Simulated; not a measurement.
# CH7BO2Si: vertical energies of changing the electron count from a Python script

What does it cost to change the electron count of CH7BO2Si? Aim: vertical energies of changing the electron count, for CH7BO2Si, run from a script. SMILES: BCO[SiH2]O.

Program: an electronic-structure code, driven from Python. Level of theory: PBE0+D4/def2-SVPD. These are calculated values, not measurements.

## 1. Starting point

Bond lengths: B1–C2 1.564 Å, C2–O3 1.384 Å, O3–Si4 1.739 Å, Si4–O5 1.790 Å, B1–H6 1.142 Å, B1–H7 1.234 Å, C2–H8 1.073 Å, C2–H9 1.099 Å, Si4–H10 1.424 Å, Si4–H11 1.426 Å, O5–H12 0.970 Å. Angles (14 of 17 angles, heavy atoms first): B1–C2–O3 107.2°, C2–O3–Si4 110.9°, O3–Si4–O5 105.9°, B1–C2–H8 109.8°, B1–C2–H9 105.5°, O3–C2–H8 111.0°, O3–C2–H9 112.0°, C2–B1–H6 126.1°, C2–B1–H7 117.7°, O3–Si4–H10 111.1°, O3–Si4–H11 110.8°, O5–Si4–H10 107.9°, O5–Si4–H11 107.2°, Si4–O5–H12 103.8°.

No structure file is read: the coordinates are typed or built in the script.

## 2. The code

ip.py

```python
"""Removing and adding an electron on CH7BO2Si at fixed geometry."""

import dft as az
from ase import Atoms


def energy_of(molecule, charge=0, unpaired=0):
    calc = (
        molecule.calculation()
        .basis(gaussian="def2-SVPD")
        .functional("pbe0", dispersion="d4")
    )
    if charge:
        calc = calc.charge(charge)
    if unpaired:
        calc = calc.spin("collinear", total=unpaired)
    return calc.run(threads=1, backend="cpu").report["free_energy_ev"]

atoms = Atoms(["B", "C", "O", "Si", "O", "H", "H", "H", "H", "H", "H", "H"], positions=[
    (-0.4054, 1.727, 1.4427),
    (-0.2071, 0.7797, 0.2142),
    (0.4726, -0.3388, 0.6652),
    (0.8488, -1.4096, -0.6519),
    (-0.6742, -2.2681, -1.0351),
    (-0.0624, 1.5216, 2.5125),
    (-1.01, 2.7863, 1.2585),
    (-1.1617, 0.5107, -0.1946),
    (0.3845, 1.357, -0.5097),
    (1.2431, -0.6792, -1.8092),
    (1.799, -2.3937, -0.2485),
    (-1.1502, -1.6481, -1.6101),
])
system = az.Crystal.molecule_from_ase(atoms)

# total-energy differences at one geometry
parent = energy_of(system, 0, 0)
cation = energy_of(system, 1, 1)
print(f"E(N)   = {parent:.5f} eV")
print(f"E(N-1) = {cation:.5f} eV  (1 unpaired)")
print(f"vertical ionisation energy {cation - parent:.3f} eV")
anion = energy_of(system, -1, 1)
print(f"E(N+1) = {anion:.5f} eV  (1 unpaired)")
print(f"vertical electron affinity {parent - anion:.3f} eV" + ("" if anion < parent else " (unbound in this basis)"))
print(f"fundamental gap IP - EA = {cation + anion - 2 * parent:.3f} eV")
```

## 3. The calls as engine input

The engine receives this input (first run):

```yaml
crystal:
  periodic: [false, false, false]
  atoms:
    - { symbol: B, position_ang: [-0.4054, 1.727, 1.4427] }
    - { symbol: C, position_ang: [-0.2071, 0.7797, 0.2142] }
    - { symbol: O, position_ang: [0.4726, -0.3388, 0.6652] }
    - { symbol: Si, position_ang: [0.8488, -1.4096, -0.6519] }
    - { symbol: O, position_ang: [-0.6742, -2.2681, -1.0351] }
    - { symbol: H, position_ang: [-0.0624, 1.5216, 2.5125] }
    - { symbol: H, position_ang: [-1.01, 2.7863, 1.2585] }
    - { symbol: H, position_ang: [-1.1617, 0.5107, -0.1946] }
    - { symbol: H, position_ang: [0.3845, 1.357, -0.5097] }
    - { symbol: H, position_ang: [1.2431, -0.6792, -1.8092] }
    - { symbol: H, position_ang: [1.799, -2.3937, -0.2485] }
    - { symbol: H, position_ang: [-1.1502, -1.6481, -1.6101] }
basis:
  gaussian:
    orbitals: def2-SVPD
hamiltonian:
  xc: pbe0
  dispersion: d4
```

## 4. The run

Started as:

```
$ python ip.py
```

The program printed:

```text
E(N)   = -13783.06677 eV
E(N-1) = -13772.70973 eV  (1 unpaired)
vertical ionisation energy 10.357 eV
E(N+1) = -13782.78731 eV  (1 unpaired)
vertical electron affinity -0.279 eV (unbound in this basis)
fundamental gap IP - EA = 10.637 eV
```

Run time: 2.2 min. Hardware: 1 thread of Arm Neoverse N1, shared host; peak memory 0.76 GiB.

## 5. Inputs of later runs

The engine's inputs for the other runs:

Run 2, against run 1:

```diff
@@ -21,0 +22,4 @@
+magnetization:
+  spin_polarized: true
+  initial_magnetization: 1.0
+total_charge: 1.0
```

Run 3, against run 1:

```diff
@@ -21,0 +22,4 @@
+magnetization:
+  spin_polarized: true
+  initial_magnetization: 1.0
+total_charge: -1.0
```

## 6. The runs side by side

One row for each of the 3 runs:

```tsv
run	system	unpaired or total moment	energy (eV)	<S²>	SCF cycles	CPU time (s)
1	CH7BO2Si	not set	-13783.0668	0.00	16	10
2	CH7BO2Si, charge +1	1	-13772.7097	0.76	45	70
3	CH7BO2Si, charge -1	1	-13782.7873	0.75	50	52
```

Totals carry meaning only in balanced differences at one level of theory.

## 7. What came out

| quantity | value |
| --- | --- |
| vertical ionisation energy | 10.357 eV |
| vertical electron affinity | -0.279 eV |
| runs compared | 3 |

**Reading.** The ionisation energy is a difference of two total energies at the neutral geometry. The added electron isn't bound in this basis, so the negative affinity reflects the basis as much as the molecule. At this unrelaxed geometry removing an electron costs 10.36 eV and an added one is unbound in this basis (by 0.28 eV). Reading the output:
- The geometry is a force-field or estimated start, not a minimum of this method, and the basis set is short of its limit. All parts are taken at fixed geometry, without zero-point energy. At an unrelaxed start these energies can be a whole eV from those at the minimum, and a small affinity can change sign.
- A negative electron affinity means that the anion is unbound here; its size hangs on the basis and tends to about zero as the basis grows, and so does its part in any gap built on it.
